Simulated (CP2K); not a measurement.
**GFN0-xTB run of CH7AlBNO2 (SMILES OC(O)N[BH][AlH2])**

Aim: the energy change on altering one bond length of CH7AlBNO2 at GFN0-xTB, from 2 runs. 

Program for the calculation: CP2K 2026.2.

1 further run of the same task is left out (set aside as unsound or not needed).

**1. Starting point**

CH7AlBNO2: 13 atoms, total charge 0, spin state singlet. As SMILES, `OC(O)N[BH][AlH2]`. Geometry: a rough force-field guess. This is one conformer, not always the lowest.

Bond lengths: O1–C2 1.467 Å, C2–O3 1.403 Å, C2–N4 1.521 Å, N4–B5 1.565 Å, B5–Al6 2.086 Å, O1–H7 1.000 Å, C2–H8 1.090 Å, O3–H9 1.057 Å, N4–H10 0.992 Å, B5–H11 1.199 Å, Al6–H12 1.613 Å, Al6–H13 1.635 Å. Some angles: O1–C2–O3 109.1°, O1–C2–N4 107.1°, O3–C2–N4 111.5°, C2–N4–B5 106.7°, N4–B5–Al6 117.7°, O1–C2–H8 109.8°, O3–C2–H8 108.8°, N4–C2–H8 110.5°, C2–O1–H7 102.9°, C2–O3–H9 106.4°.

**2. A single-point energy at GFN0-xTB**

File molecule.xyz:

```xyz
13

O      0.740200    -2.595800    -0.324800
C     -0.217500    -1.520900    -0.044200
O     -0.784900    -1.730400     1.222200
N      0.553500    -0.210600    -0.099300
B     -0.502300     0.937300     0.035700
Al     0.199200     2.902000     0.067900
H      0.878800    -2.519100    -1.312000
H     -1.011500    -1.528900    -0.790200
H      0.013800    -1.711200     1.915000
H      0.912200    -0.119700    -1.020200
H     -1.674300     0.757600     0.214800
H      1.781700     3.175200    -0.080600
H     -0.868400     4.129600     0.230600
```

File job.inp:

```
&GLOBAL
  PROJECT_NAME job
  RUN_TYPE ENERGY
  PRINT_LEVEL MEDIUM
&END GLOBAL
&FORCE_EVAL
  METHOD Quickstep
  &DFT
    CHARGE 0
    MULTIPLICITY 1
    &QS
      METHOD XTB
      EPS_DEFAULT 1.0E-10
      &XTB
        GFN_TYPE 0
        CHECK_ATOMIC_CHARGES F
      &END XTB
    &END QS
    &POISSON
      PERIODIC NONE
      POISSON_SOLVER ANALYTIC
    &END POISSON
    &SCF
      SCF_GUESS ATOMIC
      EPS_SCF 1.0E-06
      MAX_SCF 150
      ADDED_MOS 4
      &DIAGONALIZATION
        ALGORITHM STANDARD
      &END DIAGONALIZATION
      &MIXING
        METHOD DIRECT_P_MIXING
        ALPHA 0.4
      &END MIXING
      &SMEAR ON
        METHOD FERMI_DIRAC
        ELECTRONIC_TEMPERATURE [K] 300
      &END SMEAR
    &END SCF
    # extra output
    &PRINT
      &MOMENTS
        PERIODIC F
        REFERENCE COM
        MAX_MOMENT 1
      &END MOMENTS
      &MO ON
        ENERGIES T
        OCCUPATION_NUMBERS T
        NDIGITS 6
        &EACH
          QS_SCF 0
        &END EACH
        ADD_LAST NUMERIC
      &END MO
      &HIRSHFELD OFF
      &END HIRSHFELD
    &END PRINT
  &END DFT
  &SUBSYS
    # vacuum box
    &CELL
      ABC [angstrom] 13.5 16.7 13.2
      PERIODIC NONE
    &END CELL
    &TOPOLOGY
      COORD_FILE_NAME molecule.xyz
      COORD_FILE_FORMAT XYZ
      &CENTER_COORDINATES
      &END CENTER_COORDINATES
    &END TOPOLOGY
  &END SUBSYS
&END FORCE_EVAL
```

The run is started by

```sh
OMP_NUM_THREADS=1 cp2k.psmp job.inp > job.out
```

Log:

```text
CP2K| version string:                                       CP2K version 2026.2
[...]
 GLOBAL| Method name                                                        CP2K
[...]
 GLOBAL| Run type                                                         ENERGY
[...]
                             - Atoms:                                         13
[...]
                             - Spherical basis functions:                     43
[...]
 Number of electrons:                                                         34
[...]
  Fermi energy:                                                -0.32198512836733
[...]
 TB_DIPOLE| Moment [Debye]         -2.24996814      -2.02653028      -1.13879755
 TB_DIPOLE| Derivative [a.u.]       0.00000000       0.00000000       0.00000000
[...]
 ENERGY| Total FORCE_EVAL ( QS ) energy [hartree]            -18.126155429163259
[...]
```

Run time: 1 s. Hardware: 1 thread of Intel Xeon Platinum 8259CL at 2.50GHz (Skylake/Cascade Lake), shared host; peak memory 0.19 GiB.

**3. The distorted shape**

File molecule.xyz:

```xyz
13

O      0.186351    -2.691415    -0.272827
C     -0.771349    -1.616515     0.007773
O     -1.338749    -1.826015     1.274173
N     -0.000349    -0.306215    -0.047327
B     -1.056149     0.841685     0.087673
Al    -0.354649     2.806385     0.119873
H      0.324951    -2.614715    -1.260027
H     -1.565349    -1.624515    -0.738227
H     -0.540049    -1.806815     1.966973
H      0.358351    -0.215315    -0.968227
H     -2.228149     0.661985     0.266773
H      1.781700     3.175200    -0.080600
H     -1.422249     4.033985     0.282573
```

File qs.inp:

```
&FORCE_EVAL
   METHOD QUICKSTEP
   &DFT
      &QS
         METHOD XTB
         EPS_DEFAULT 1.0E-10
         &XTB
            GFN_TYPE 0
            CHECK_ATOMIC_CHARGES F
         &END XTB
      &END QS
      &POISSON
         PERIODIC NONE
         POISSON_SOLVER ANALYTIC
      &END POISSON
      &SCF
         SCF_GUESS ATOMIC
         EPS_SCF 1.0E-06
         MAX_SCF 150
         ADDED_MOS 4
         &DIAGONALIZATION
            ALGORITHM STANDARD
         &END DIAGONALIZATION
         &MIXING
            METHOD DIRECT_P_MIXING
            ALPHA 0.4
         &END MIXING
         &SMEAR ON
            METHOD FERMI_DIRAC
            ELECTRONIC_TEMPERATURE [K] 300
         &END SMEAR
      &END SCF
      &PRINT
         &MOMENTS
            PERIODIC F
            REFERENCE COM
            MAX_MOMENT 1
         &END MOMENTS
         &MO ON
            ENERGIES T
            OCCUPATION_NUMBERS T
            NDIGITS 6
            &EACH
               QS_SCF 0
            &END EACH
            ADD_LAST NUMERIC
         &END MO
         &HIRSHFELD OFF
         &END HIRSHFELD
      &END PRINT
   &END DFT
   &SUBSYS
      &CELL
         ABC 14 16.7 13.2
         PERIODIC NONE
      &END CELL
      &TOPOLOGY
         COORD_FILE_NAME molecule.xyz
         COORD_FILE_FORMAT XYZ
         &CENTER_COORDINATES
         &END CENTER_COORDINATES
      &END TOPOLOGY
   &END SUBSYS
&END FORCE_EVAL
&GLOBAL
   PROJECT_NAME qs
   RUN_TYPE ENERGY
   PRINT_LEVEL MEDIUM
&END GLOBAL
```

The run is started by

```sh
OMP_NUM_THREADS=1 cp2k.psmp -i qs.inp -o qs.out
```

Log:

```text
CP2K| version string:                                       CP2K version 2026.2
[...]
 GLOBAL| Method name                                                        CP2K
[...]
 GLOBAL| Run type                                                         ENERGY
[...]
                             - Atoms:                                         13
[...]
                             - Spherical basis functions:                     43
[...]
 Number of electrons:                                                         34
[...]
  Fermi energy:                                                -0.32205591175210
[...]
 TB_DIPOLE| Moment [Debye]         -5.25948019      -4.54880381      -0.95541283
 TB_DIPOLE| Derivative [a.u.]       0.00000000       0.00000000       0.00000000
[...]
 ENERGY| Total FORCE_EVAL ( QS ) energy [hartree]            -18.107303157963965
[...]
```

Wall time 1.1 s (1 thread of Intel Xeon Platinum 8259CL at 2.50GHz (Skylake/Cascade Lake), shared host); peak memory 0.19 GiB.

**4. Results**

Level: GFN0-xTB.

```
                                                           quantity         value
                                          first shape: total energy  -18.12616 Eh
             first shape: dipole moment (from atomic charges alone)        3.24 D
                                           first shape: HOMO energy     -10.45 eV
                                           first shape: LUMO energy      -7.88 eV
                                         first shape: HOMO–LUMO gap       2.57 eV
                                     first shape: dispersion energy  -8.94 kJ/mol
                                      distorted shape: total energy  -18.10730 Eh
         distorted shape: dipole moment (from atomic charges alone)        7.02 D
                                       distorted shape: HOMO energy     -10.73 eV
                                       distorted shape: LUMO energy      -7.89 eV
                                     distorted shape: HOMO–LUMO gap       2.85 eV
                                 distorted shape: dispersion energy  -9.68 kJ/mol
energy change with the Al6–H12 bond stretched from 1.613 to 2.177 Å      0.513 eV
```

What this shows: With the Al6–H12 bond stretched from 1.613 to 2.177 Å the energy rises by 0.51 eV (11.8 kcal/mol). The first shape isn't relaxed at this level, so the change isn't measured from a minimum. The dipole (first shape) comes from point charges on the atoms alone, without atomic dipoles, so it is partial. The dipole (distorted shape) comes from point charges on the atoms alone, without atomic dipoles, so it is partial.
